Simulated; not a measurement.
# MoH7: a trial structure relaxed, part 2 of 3

Where does this trial cell of MoH7 go when cell and atoms are let free?

DFT PBE, scalar-relativistic, plane waves, PAW.

### Step 4. Spin check on a coarse mesh

File input.yaml:

```yaml
crystal:
  lattice:
    - [2.9314852575, 1.6924938025, 1.282442171]
    - [-2.9314852575, 1.6924938025, 1.282442171]
    - [0.0, -3.3849876051, 1.282442171]
  atoms:
    - { symbol: H, position: [0.1717016839, 0.8282983161, 0.5] }
    - { symbol: H, position: [0.5, 0.1717016839, 0.8282983161] }
    - { symbol: H, position: [0.8282983161, 0.5, 0.1717016839] }
    - { symbol: H, position: [0.8282983161, 0.1717016839, 0.5] }
    - { symbol: H, position: [0.5, 0.8282983161, 0.1717016839] }
    - { symbol: H, position: [0.1717016839, 0.5, 0.8282983161] }
    - { symbol: H, position: [0.0, 0.0, 0.0] }
    - { symbol: Mo, position: [0.5, 0.5, 0.5], spin: 1.0 }
basis:
  ecutwfc: 420
kpoints:
  mp_grid: { grid: [6, 6, 6] }
hamiltonian:
  xc: pbe
scf:
  occupations: { method: gaussian, width: 0.1 }
  lower_state_search: "off"
output:
  forces: true
  stress: true
  eigenvalues: true
  populations: true
magnetization:
  spin_polarized: true
```

Started as:

```
dft run input.yaml --threads 1 --pin off --max-ram 2560MiB --backend cpu --events-out ev --progress --plain --runs-dir out
```

Output (excerpt; [...] marks lines left out):

```text
[...]
SCF converged after 16 iterations
Magnetization: 0.0000 μB (10.5000 up, 10.5000 down)
Absolute magnetization: 0.0000 μB (∫|ρ↑−ρ↓|, with the PAW one-centre terms)
Spin contamination: 0.0000 ħ² per cell (⟨S²⟩ above its minimum at these occupations)
[...]
Free energy (F): -5061.591625 eV
[...]
E sigma→0 (E₀):  -5061.589782 eV
Entropy (-TS):   -0.003686 eV (-0.461 meV/atom)
Fermi energy:    10.540430 eV
[...]
--- Löwdin populations: 8 sites ---
  site symbol       q [e]    m [muB]
     0      H      0.9923    -0.0000
     1      H      0.9923    -0.0000
     2      H      0.9923    -0.0000
     3      H      0.9923    -0.0000
     4      H      0.9923    -0.0000
     5      H      0.9923    -0.0000
     6      H      1.2201     0.0000
     7     Mo     13.7308     0.0000
  spilling = 0.004535 (of n_electrons = 21.000000)
```

It took 2.9 s on 1 thread of Intel Xeon 6985P-C at 2.30GHz (Granite Rapids), shared host; peak memory 0.36 GiB.

Site by site:

| atom | Löwdin electrons |
| --- | --- |
| H1 | 0.99 |
| H2 | 0.99 |
| H3 | 0.99 |
| H4 | 0.99 |
| H5 | 0.99 |
| H6 | 0.99 |
| H7 | 1.22 |
| Mo8 | 13.73 |

The same cell is solved with trial moments on Mo. The largest site moment that stays is 0.00 μB and the cell's total 0.00 μB. The workflow keeps spin only above 0.25 μB on a site, so the next run goes without spin.

### Step 5. Final relaxation

The end of the coarse run is made exact in the group found at a tolerance of 0.06 Å and reduced to its primitive cell.

Changes to input.yaml since step 4:

```diff
@@ -13,3 +13,3 @@
     - { symbol: H, position: [0.0, 0.0, 0.0] }
-    - { symbol: Mo, position: [0.5, 0.5, 0.5], spin: 1.0 }
+    - { symbol: Mo, position: [0.5, 0.5, 0.5] }
 basis:
@@ -17,3 +17,3 @@
 kpoints:
-  mp_grid: { grid: [6, 6, 6] }
+  mp_grid: { grid: [12, 12, 12] }
 hamiltonian:
@@ -22,3 +22,2 @@
   occupations: { method: gaussian, width: 0.1 }
-  lower_state_search: "off"
 output:
@@ -27,4 +26,6 @@
   eigenvalues: true
-  populations: true
-magnetization:
-  spin_polarized: true
+relax:
+  adjacent_minimum: "off"
+  f_tol: 0.01
+  max_steps: 80
+  cell: { stress_tol: 0.05 }
```

Started as:

```
dft run input.yaml --threads 1 --pin off --max-ram 2560MiB --backend cpu --events-out ev --progress --plain --runs-dir out
```

Output:

```text
Warning: RAYON_NUM_THREADS=1 ignored (pool sized by the plan → 1); use --threads N
[... 9 set-up lines as earlier in the session ...]
Crystal: 8 atoms, lattice volume = 38.177 Å³
Basis set: ecut = 420 eV, 737 PW (Γ), exchange–correlation on 50×50×50 points (8 copies of the dense FFT grid, shifted against one another)
Bands: 19, of which v1, the nominal top of the filled ones, is band 11 counted from 1 (10 counted from 0)
[... 1 set-up line as earlier in the session ...]
Space group: R-3m (ITA 166), of the structure as read, at distance tolerance 3.4e-5 Å
k-points: 189 of 1728
[... 8 set-up lines as earlier in the session ...]
SCF iter   1: F=—  HF=-5061.658549 eV  |F-HF|=—  |Δ(HF+E_count)|=         —  Δρ=2.65e-2  dr2=3.89e-1  ethr=1.77e-3  ⟨swp⟩=5.1  Hψ=18356  notcnv=0  defer=177
preconditioner: auto → Kerker (q_TF=auto, 2.470 Å⁻¹)  [metal: Δε(μ)=0.016 eV  Ē_g=11.190 eV  σ=0.100 eV  W_gap=0.09  n_scr=12 (ndim 8)  ℏωp=21.7 eV  f_vac=0.000  D(μ)=1.74/eV (n_scr^D=12)]
SCF iter   2: F=—  HF=-5061.609058 eV  |F-HF|=—  |Δ(HF+E_count)|=   4.95e-2  Δρ=1.55e-2  dr2=1.35e-1  ethr=1.77e-3  ⟨swp⟩=1.0  Hψ=5103  notcnv=0  defer=190
SCF iter   3: F=—  HF=-5061.582315 eV  |F-HF|=—  |Δ(HF+E_count)|=   2.67e-2  Δρ=1.44e-3  dr2=8.08e-4  ethr=6.44e-4  ⟨swp⟩=2.1  Hψ=4199  notcnv=0  defer=209
SCF iter   4: F=—  HF=-5061.581963 eV  |F-HF|=—  |Δ(HF+E_count)|=   3.52e-4  Δρ=3.49e-4  dr2=6.76e-5  ethr=3.85e-6  ⟨swp⟩=2.5  Hψ=4938  notcnv=0  defer=229
SCF iter   5: F=—  HF=-5061.581960 eV  |F-HF|=—  |Δ(HF+E_count)|=   3.59e-6  Δρ=1.05e-4  dr2=4.16e-6  ethr=3.22e-7  ⟨swp⟩=2.5  Hψ=4132  notcnv=0  defer=233
SCF iter   6: F=—  HF=-5061.581960 eV  |F-HF|=—  |Δ(HF+E_count)|=   2.08e-7  Δρ=2.24e-5  dr2=1.84e-7  ethr=1.98e-8  ⟨swp⟩=1.7  Hψ=3914  notcnv=0  defer=233
SCF iter   7: F=-5061.581960 eV  HF=-5061.581960 eV  |F-HF|=8.55e-11  |Δ(HF+E_count)|=   7.62e-9  Δρ=2.82e-6  dr2=2.38e-9  ethr=4.76e-10  ⟨swp⟩=8.5  Hψ=14435  notcnv=0
SCF 1 converged in 7 iterations: F = -5061.581960 eV  dr2 = 2.38e-9
relax step   1: F+E_penalty+E_count = -5061.58195965 eV  Δ(F+E_penalty+E_count) = +0.000e0 eV  max|allowed force component| = 9.421e-3 eV/Å  Δτ_max = 0.0000 Å  P = +0.075 GPa  Ω = 38.177 Å³  (7 SCF iters, dr2 threshold 1.00e-7 eV, accepted)
Crystal: 8 atoms, lattice volume = 38.325 Å³
Initial density: handed on by an earlier stage of this run
Initial wavefunctions: those handed on with the density
iter 1 solved again at ethr=1.15e-6 eV; its pass at ethr=3.10e-3 eV (dr2=2.42e-4 eV) is discarded
SCF iter   1: F=—  HF=-5061.581672 eV  |F-HF|=—  |Δ(HF+E_count)|=         —  Δρ=8.25e-4  dr2=2.62e-4  ethr=1.15e-6  ⟨swp⟩=2.1  Hψ=18694  notcnv=0
preconditioner: auto → Kerker (q_TF=auto, 2.468 Å⁻¹)  [metal: Δε(μ)=0.026 eV  Ē_g=11.116 eV  σ=0.100 eV  W_gap=0.15  n_scr=12 (ndim 8)  ℏωp=21.6 eV  f_vac=0.000  D(μ)=1.88/eV (n_scr^D=18)]
SCF iter   2: F=—  HF=-5061.581638 eV  |F-HF|=—  |Δ(HF+E_count)|=   3.43e-5  Δρ=5.01e-4  dr2=1.04e-4  ethr=1.15e-6  ⟨swp⟩=1.0  Hψ=3591  notcnv=0
SCF iter   3: F=—  HF=-5061.581614 eV  |F-HF|=—  |Δ(HF+E_count)|=   2.36e-5  Δρ=4.73e-5  dr2=1.02e-6  ethr=4.93e-7  ⟨swp⟩=1.0  Hψ=3591  notcnv=0
iter 4 did not close the SCF: its close was put off for the readings that it lacked (scf_convergence_deferred on its scf_iter line)
SCF iter   4: F=-5061.581614 eV  HF=-5061.581614 eV  |F-HF|=1.92e-8  |Δ(HF+E_count)|=   4.72e-7  Δρ=1.46e-5  dr2=8.84e-8  ethr=4.86e-9  ⟨swp⟩=2.1  Hψ=4732  notcnv=0
iter 5 did not close the SCF: its close was put off for the readings that it lacked (scf_convergence_deferred on its scf_iter line)
SCF iter   5: F=-5061.581614 eV  HF=-5061.581614 eV  |F-HF|=3.49e-9  |Δ(HF+E_count)|=   4.52e-9  Δρ=4.20e-6  dr2=6.95e-9  ethr=4.21e-10  ⟨swp⟩=2.5  Hψ=4801  notcnv=0
SCF iter   6: F=-5061.581614 eV  HF=-5061.581614 eV  |F-HF|=6.37e-12  |Δ(HF+E_count)|=  4.46e-11  Δρ=6.60e-7  dr2=1.69e-10  ethr=3.31e-11  ⟨swp⟩=1.6  Hψ=8920  notcnv=0
SCF 2 converged in 6 iterations: F = -5061.581614 eV  dr2 = 1.69e-10
relax step   2: F+E_penalty+E_count = -5061.58161383 eV  Δ(F+E_penalty+E_count) = +3.458e-4 eV  max|allowed force component| = 6.593e-3 eV/Å  Δτ_max = 0.0041 Å  P = -0.261 GPa  Ω = 38.325 Å³  energy of the carried Pulay correction = -3.204e-4 eV  (6 SCF iters, dr2 threshold 3.73e-7 eV, rejected (line search))
Crystal: 8 atoms, lattice volume = 38.214 Å³
iter 1 solved again at ethr=6.31e-7 eV; its pass at ethr=3.10e-3 eV (dr2=1.32e-4 eV) is discarded
SCF iter   1: F=—  HF=-5061.582016 eV  |F-HF|=—  |Δ(HF+E_count)|=         —  Δρ=5.62e-4  dr2=1.34e-4  ethr=6.31e-7  ⟨swp⟩=2.0  Hψ=16774  notcnv=0
preconditioner: auto → Kerker (q_TF=auto, 2.469 Å⁻¹)  [metal: Δε(μ)=0.024 eV  Ē_g=11.137 eV  σ=0.100 eV  W_gap=0.13  n_scr=12 (ndim 8)  ℏωp=21.7 eV  f_vac=0.000  D(μ)=1.87/eV (n_scr^D=18)]
SCF iter   2: F=—  HF=-5061.581999 eV  |F-HF|=—  |Δ(HF+E_count)|=   1.71e-5  Δρ=3.46e-4  dr2=5.38e-5  ethr=6.31e-7  ⟨swp⟩=1.0  Hψ=3591  notcnv=0
SCF iter   3: F=—  HF=-5061.581988 eV  |F-HF|=—  |Δ(HF+E_count)|=   1.10e-5  Δρ=3.07e-5  dr2=2.91e-7  ethr=2.56e-7  ⟨swp⟩=1.0  Hψ=3625  notcnv=0
SCF iter   4: F=—  HF=-5061.581988 eV  |F-HF|=—  |Δ(HF+E_count)|=   6.02e-7  Δρ=7.77e-6  dr2=1.90e-8  ethr=1.39e-9  ⟨swp⟩=2.7  Hψ=5281  notcnv=0
SCF iter   5: F=—  HF=-5061.581988 eV  |F-HF|=—  |Δ(HF+E_count)|=   2.84e-9  Δρ=1.75e-6  dr2=8.97e-10  ethr=9.05e-11  ⟨swp⟩=2.0  Hψ=4869  notcnv=0
SCF iter   6: F=-5061.581988 eV  HF=-5061.581988 eV  |F-HF|=1.36e-11  |Δ(HF+E_count)|=  1.91e-10  Δρ=3.57e-7  dr2=3.39e-11  ethr=1.00e-12  ⟨swp⟩=4.0  Hψ=10225  notcnv=0
SCF 3 converged in 6 iterations: F = -5061.581988 eV  dr2 = 3.39e-11
relax step   3: F+E_penalty+E_count = -5061.58198769 eV  Δ(F+E_penalty+E_count) = -2.803e-5 eV  max|allowed force component| = 2.344e-3 eV/Å  Δτ_max = 0.0013 Å  P = -0.009 GPa  Ω = 38.214 Å³  energy of the carried Pulay correction = -7.738e-5 eV  (6 SCF iters, accepted)
Crystal: 8 atoms, lattice volume = 38.197 Å³
iter 1 solved again at ethr=3.35e-8 eV; its pass at ethr=3.10e-3 eV (dr2=7.03e-6 eV) is discarded
SCF iter   1: F=—  HF=-5061.582045 eV  |F-HF|=—  |Δ(HF+E_count)|=         —  Δρ=1.55e-4  dr2=8.10e-6  ethr=3.35e-8  ⟨swp⟩=2.0  Hψ=18369  notcnv=0
preconditioner: auto → Kerker (q_TF=auto, 2.469 Å⁻¹)  [metal: Δε(μ)=0.016 eV  Ē_g=11.140 eV  σ=0.100 eV  W_gap=0.09  n_scr=12 (ndim 8)  ℏωp=21.7 eV  f_vac=0.000  D(μ)=1.87/eV (n_scr^D=18)]
SCF iter   2: F=—  HF=-5061.582045 eV  |F-HF|=—  |Δ(HF+E_count)|=   7.00e-9  Δρ=8.65e-5  dr2=2.54e-6  ethr=3.35e-8  ⟨swp⟩=1.0  Hψ=3591  notcnv=0
SCF iter   3: F=—  HF=-5061.582044 eV  |F-HF|=—  |Δ(HF+E_count)|=   5.81e-7  Δρ=9.61e-6  dr2=4.43e-8  ethr=1.21e-8  ⟨swp⟩=1.0  Hψ=3591  notcnv=0
iter 4 did not close the SCF: its close was put off for the readings that it lacked (scf_convergence_deferred on its scf_iter line)
SCF iter   4: F=-5061.582044 eV  HF=-5061.582044 eV  |F-HF|=1.05e-9  |Δ(HF+E_count)|=   1.99e-8  Δρ=2.90e-6  dr2=3.08e-9  ethr=2.11e-10  ⟨swp⟩=1.0  Hψ=3592  notcnv=0
iter 5 did not close the SCF: its close was put off for the readings that it lacked (scf_convergence_deferred on its scf_iter line)
SCF iter   5: F=-5061.582044 eV  HF=-5061.582044 eV  |F-HF|=3.31e-10  |Δ(HF+E_count)|=  4.17e-10  Δρ=1.02e-6  dr2=4.59e-10  ethr=1.47e-11  ⟨swp⟩=2.0  Hψ=4744  notcnv=0
SCF iter   6: F=-5061.582044 eV  HF=-5061.582044 eV  |F-HF|=3.64e-12  |Δ(HF+E_count)|=  8.37e-11  Δρ=1.75e-7  dr2=1.17e-11  ethr=2.18e-12  ⟨swp⟩=1.0  Hψ=8574  notcnv=0
SCF 4 converged in 6 iterations: F = -5061.582044 eV  dr2 = 1.17e-11
relax step   4: F+E_penalty+E_count = -5061.58204441 eV  Δ(F+E_penalty+E_count) = -5.673e-5 eV  max|allowed force component| = 2.089e-3 eV/Å  Δτ_max = 0.0003 Å  P = +0.057 GPa  Ω = 38.197 Å³  energy of the carried Pulay correction = -3.792e-5 eV  (6 SCF iters, dr2 threshold 4.19e-8 eV, accepted)
Crystal: 8 atoms, lattice volume = 38.159 Å³
iter 1 solved again at ethr=5.63e-7 eV; its pass at ethr=3.10e-3 eV (dr2=1.18e-4 eV) is discarded
SCF iter   1: F=—  HF=-5061.582190 eV  |F-HF|=—  |Δ(HF+E_count)|=         —  Δρ=5.37e-4  dr2=9.27e-5  ethr=5.63e-7  ⟨swp⟩=2.0  Hψ=18596  notcnv=0
preconditioner: auto → Kerker (q_TF=auto, 2.470 Å⁻¹)  [metal: Δε(μ)=0.036 eV  Ē_g=11.140 eV  σ=0.100 eV  W_gap=0.20  n_scr=12 (ndim 8)  ℏωp=21.7 eV  f_vac=0.000  D(μ)=1.87/eV (n_scr^D=18)]
SCF iter   2: F=—  HF=-5061.582180 eV  |F-HF|=—  |Δ(HF+E_count)|=   1.02e-5  Δρ=3.07e-4  dr2=3.14e-5  ethr=4.41e-7  ⟨swp⟩=1.0  Hψ=3591  notcnv=0
SCF iter   3: F=—  HF=-5061.582174 eV  |F-HF|=—  |Δ(HF+E_count)|=   6.00e-6  Δρ=2.92e-5  dr2=3.91e-7  ethr=1.49e-7  ⟨swp⟩=1.0  Hψ=3591  notcnv=0
iter 4 did not close the SCF: its close was put off for the readings that it lacked (scf_convergence_deferred on its scf_iter line)
SCF iter   4: F=-5061.582173 eV  HF=-5061.582173 eV  |F-HF|=1.74e-9  |Δ(HF+E_count)|=   1.59e-7  Δρ=8.10e-6  dr2=1.95e-8  ethr=1.86e-9  ⟨swp⟩=2.4  Hψ=4797  notcnv=0
iter 5 did not close the SCF: its close was put off for the readings that it lacked (scf_convergence_deferred on its scf_iter line)
SCF iter   5: F=-5061.582173 eV  HF=-5061.582173 eV  |F-HF|=5.06e-10  |Δ(HF+E_count)|=   2.44e-9  Δρ=2.15e-6  dr2=1.34e-9  ethr=9.27e-11  ⟨swp⟩=2.7  Hψ=4906  notcnv=0
SCF iter   6: F=-5061.582173 eV  HF=-5061.582173 eV  |F-HF|=2.73e-12  |Δ(HF+E_count)|=  2.91e-11  Δρ=3.84e-7  dr2=4.90e-11  ethr=6.37e-12  ⟨swp⟩=1.9  Hψ=9819  notcnv=0
SCF 5 converged in 6 iterations: F = -5061.582173 eV  dr2 = 4.90e-11
relax step   5: F+E_penalty+E_count = -5061.58217343 eV  Δ(F+E_penalty+E_count) = -1.290e-4 eV  max|allowed force component| = 1.469e-4 eV/Å  Δτ_max = 0.0023 Å  P = +0.008 GPa  Ω = 38.159 Å³  energy of the carried Pulay correction = +5.160e-5 eV  (6 SCF iters, dr2 threshold 4.25e-8 eV, accepted)
Initial wavefunctions: pseudopotential atomic-orbital guess (no wavefunctions were taken with the density)
iter 1 solved again at ethr=9.63e-9 eV; its pass at ethr=3.10e-3 eV (dr2=2.02e-6 eV) is discarded
SCF iter   1: F=—  HF=-5061.582055 eV  |F-HF|=—  |Δ(HF+E_count)|=         —  Δρ=2.12e-4  dr2=3.64e-7  ethr=9.63e-9  ⟨swp⟩=3.1  Hψ=27659  notcnv=0
preconditioner: auto → Kerker (q_TF=auto, 2.470 Å⁻¹)  [metal: Δε(μ)=0.035 eV  Ē_g=11.140 eV  σ=0.100 eV  W_gap=0.20  n_scr=12 (ndim 8)  ℏωp=21.7 eV  f_vac=0.000  D(μ)=1.87/eV (n_scr^D=18)]
SCF iter   2: F=—  HF=-5061.582109 eV  |F-HF|=—  |Δ(HF+E_count)|=   5.48e-5  Δρ=1.08e-4  dr2=9.34e-8  ethr=1.73e-9  ⟨swp⟩=1.0  Hψ=3591  notcnv=0
iter 3 did not close the SCF: its close was put off for the readings that it lacked (scf_convergence_deferred on its scf_iter line)
SCF iter   3: F=-5061.582128 eV  HF=-5061.582128 eV  |F-HF|=5.82e-11  |Δ(HF+E_count)|=   1.83e-5  Δρ=5.02e-7  dr2=3.13e-11  ethr=4.45e-10  ⟨swp⟩=1.0  Hψ=3591  notcnv=0
iter 4 did not close the SCF: its close was put off for the readings that it lacked (scf_convergence_deferred on its scf_iter line)
SCF iter   4: F=-5061.582128 eV  HF=-5061.582128 eV  |F-HF|=7.28e-12  |Δ(HF+E_count)|=  7.28e-11  Δρ=1.82e-7  dr2=4.58e-12  ethr=1.00e-12  ⟨swp⟩=1.7  Hψ=4282  notcnv=0
iter 5 did not close the SCF: its close was put off for the readings that it lacked (scf_convergence_deferred on its scf_iter line)
SCF iter   5: F=-5061.582128 eV  HF=-5061.582128 eV  |F-HF|=0.00e0  |Δ(HF+E_count)|=  7.28e-12  Δρ=2.00e-8  dr2=1.09e-13  ethr=1.00e-12  ⟨swp⟩=1.0  Hψ=3591  notcnv=0
iter 6 did not close the SCF: its close was put off for the readings that it lacked (scf_convergence_deferred on its scf_iter line)
SCF iter   6: F=-5061.582128 eV  HF=-5061.582128 eV  |F-HF|=9.09e-13  |Δ(HF+E_count)|=    0.00e0  Δρ=6.25e-9  dr2=1.07e-14  ethr=1.00e-12  ⟨swp⟩=1.0  Hψ=3591  notcnv=0
SCF iter   7: F=-5061.582128 eV  HF=-5061.582128 eV  |F-HF|=1.82e-12  |Δ(HF+E_count)|=    0.00e0  Δρ=1.54e-9  dr2=1.18e-15  ethr=1.00e-12  ⟨swp⟩=1.0  Hψ=7938  notcnv=0
SCF 6 converged in 7 iterations: F = -5061.582128 eV  dr2 = 1.18e-15
relax step   6: F+E_penalty+E_count = -5061.58212781 eV  Δ(F+E_penalty+E_count) = +4.561e-5 eV  max|allowed force component| = 1.444e-4 eV/Å  Δτ_max = 0.0000 Å  P = +0.008 GPa  Ω = 38.159 Å³  stress off target by 3.28e-2 GPa  SCF on the basis re-selected at this cell (its energy is not comparable with the rows above)  (7 SCF iters)
basis re-selected at this cell: Δ(F+E_penalty+E_count) = +4.561e-5 eV, ΔP = +0.001 GPa vs the last step (what re-selecting the basis moved, of the pressure what is left beyond the Pulay correction that the steps carried, after the strain that the cell walked since its last selection, with what the two solves' SCF thresholds leave and, on support functions, any second-order correction that the steps lacked; it is no measure of the basis error at this ecutwfc). This SCF's stress stands 3.28e-2 GPa from its target on what of the cell is left free (relax.cell.stress_tol is 5.00e-2 GPa) and its largest allowed force component is 1.44e-4 eV/Å (relax.f_tol is 1.00e-2 eV/Å): within both
SCF converged after 7 iterations
Free energy (F): -5061.582128 eV
Harris-Foulkes:  -5061.582128 eV  (|F-HF|=1.82e-12)
Internal energy: -5061.572793 eV  (E = F + TS)
E sigma→0 (E₀):  -5061.577460 eV
Entropy (-TS):   -0.009335 eV (-1.167 meV/atom)
Fermi energy:    10.632948 eV
--- Per-component energies (eV) ---
  E_band       = -182.028585
  E_kinetic    = 535.159493
  E_local      = -1230.964170  (includes V_loc(G=0)·N_el)
  E_nonlocal   = 153.295634
  E_hartree    = 409.313064
  E_xc         = -245.948578
  E_vxc        = -310.182155  (∫ρ·V_xc dr)
  E_paw        = -3204.553486  (= ΣΔE_a)
  E_vpaw       = -147.955992  (= ΣTr[D̂ρ^β])
  E_aug_tail   = -0.007523  (compensation charges beyond the density's cutoff)
  E_ewald      = -1477.867226
  E_smearing   = -0.009335  (= −TS)
  E_closure    = -0.000000  (closes the sum)
  Σ components = -5061.582128   (vs F -5061.582128, Δ=0.00e0)
--- Forces (eV/Å), atoms counted from 1 ---
  atom   1  H     -0.00014441    -0.00000000    -0.00000000
  atom   2  H      0.00007221    -0.00012507    -0.00000000
  atom   3  H      0.00007221     0.00012507     0.00000000
  atom   4  H      0.00014441     0.00000000     0.00000000
  atom   5  H     -0.00007221     0.00012507     0.00000000
  atom   6  H     -0.00007221    -0.00012507    -0.00000000
  atom   7  H     -0.00000000    -0.00000000    -0.00000000
  atom   8  Mo     0.00000000     0.00000000     0.00000000
  max |Σ_I F_I| component: 1.90e-18 eV/Å
--- Stress (GPa, compression-positive) ---
       -0.003794       0.000000      -0.000000
        0.000000      -0.003794      -0.000000
       -0.000000      -0.000000       0.032792
  P = ⅓ Tr σ = 0.0084 GPa (0.084 kbar)
--- Band table (eV; the first three rows and the last of 189) ---
  k-point 0: bands = ["-50.8554", "-25.0047", "-25.0047", "-24.8202", "-2.9632", "5.8433", "6.3026", "6.4878", "6.4878", "9.4771", "9.4771", "10.7085", "10.7085", "16.0466", "16.0466", "18.0812", "20.0770", "20.8143", "20.8143"]
  k-point 1: bands = ["-50.8550", "-25.0097", "-25.0045", "-24.8240", "-2.8461", "5.8329", "5.8350", "6.2830", "6.7345", "9.2146", "9.6618", "10.9034", "11.2189", "15.9740", "16.0795", "17.3944", "20.0106", "20.9225", "20.9478"]
  k-point 2: bands = ["-50.8539", "-25.0236", "-25.0041", "-24.8342", "-2.5015", "5.1730", "5.2331", "6.4375", "6.8142", "9.0455", "10.0131", "11.4781", "11.7977", "15.6739", "15.9420", "16.8446", "19.5576", "21.0990", "21.2227"]
  k-point 188: bands = ["-50.8423", "-25.0958", "-25.0958", "-24.8755", "2.1772", "2.1772", "3.8800", "3.8800", "7.0278", "9.2212", "10.4228", "10.4228", "13.6429", "14.6631", "14.6631", "19.6956", "19.8887", "23.0878", "24.6098"]
--- Relaxed structure (5 steps of the walk, 4 accepted, 1 SCFs on fresh bases) ---
  F+E_penalty+E_count = -5061.58212781 eV   max|allowed force component| = 1.444e-4 eV/Å   (the final SCF, on the basis selected at the relaxed cell)
  cell:  # Å, volume = 38.1593 Å³
    - [2.9262560322905555, 1.6894747079439998, 1.2864265084921647]
    - [-2.9262560322905555, 1.6894747079439998, 1.2864265084921647]
    - [-2.7790079415802756e-34, -3.378949415938155, 1.286426508426295]
  atoms:
    - { symbol: H, position: [0.17157050974857418, 0.8284294902514258, 0.4999999999999999] }
    - { symbol: H, position: [0.5, 0.1715705097485743, 0.8284294902514258] }
    - { symbol: H, position: [0.8284294902514259, 0.5, 0.17157050974857424] }
    - { symbol: H, position: [0.8284294902514258, 0.17157050974857418, 0.4999999999999999] }
    - { symbol: H, position: [0.5, 0.8284294902514259, 0.17157050974857424] }
    - { symbol: H, position: [0.1715705097485743, 0.5, 0.8284294902514258] }
    - { symbol: H, position: [-2.050593019413718e-31, -2.0504471662229352e-31, -2.050520092788038e-31] }
    - { symbol: Mo, position: [0.5, 0.5, 0.49999999999999994] }
```

Wall time 22 s (1 thread of Intel Xeon 6985P-C at 2.30GHz (Granite Rapids), shared host); peak memory 0.47 GiB.

The steps of the relaxation:

| step | energy from step 1 (eV/cell) | largest force component (eV/Å) | pressure (GPa) | volume (Å³) |
| --- | --- | --- | --- | --- |
| 1 | 0.0000 | 0.0094 | 0.08 | 38.18 |
| 2 | 0.0003 | 0.0066 | -0.26 | 38.33 |
| 3 | 0.0000 | 0.0023 | -0.01 | 38.21 |
| 4 | -0.0001 | 0.0021 | 0.06 | 38.20 |
| 5 | -0.0002 | 0.0001 | 0.01 | 38.16 |
| 6 | -0.0002 | 0.0001 | 0.01 | 38.16 |

Step 1 is the start. Step 6 repeats the geometry before it on a plane-wave basis chosen anew for that cell, so its energy need not be comparable with the rows above. Step 2 was tried and not accepted.

Lengths and angles in the start's conventional setting:

|  | before | after | change |
| --- | --- | --- | --- |
| a (Å) | 5.863 | 5.853 | -0.2 % |
| b (Å) | 5.863 | 5.853 | -0.2 % |
| c (Å) | 3.847 | 3.859 | +0.3 % |
| volume (Å³/atom) | 4.77 | 4.77 | 0.0 % |
| shortest distance (Å) | 1.283 | 1.287 | +0.3 % |
| space group (0.01 Å) | R-3m | R-3m | same |

The run keeps the 12 symmetry operations of the start, so it could not have lowered the symmetry.

(Part 2 of 3 ends here.)
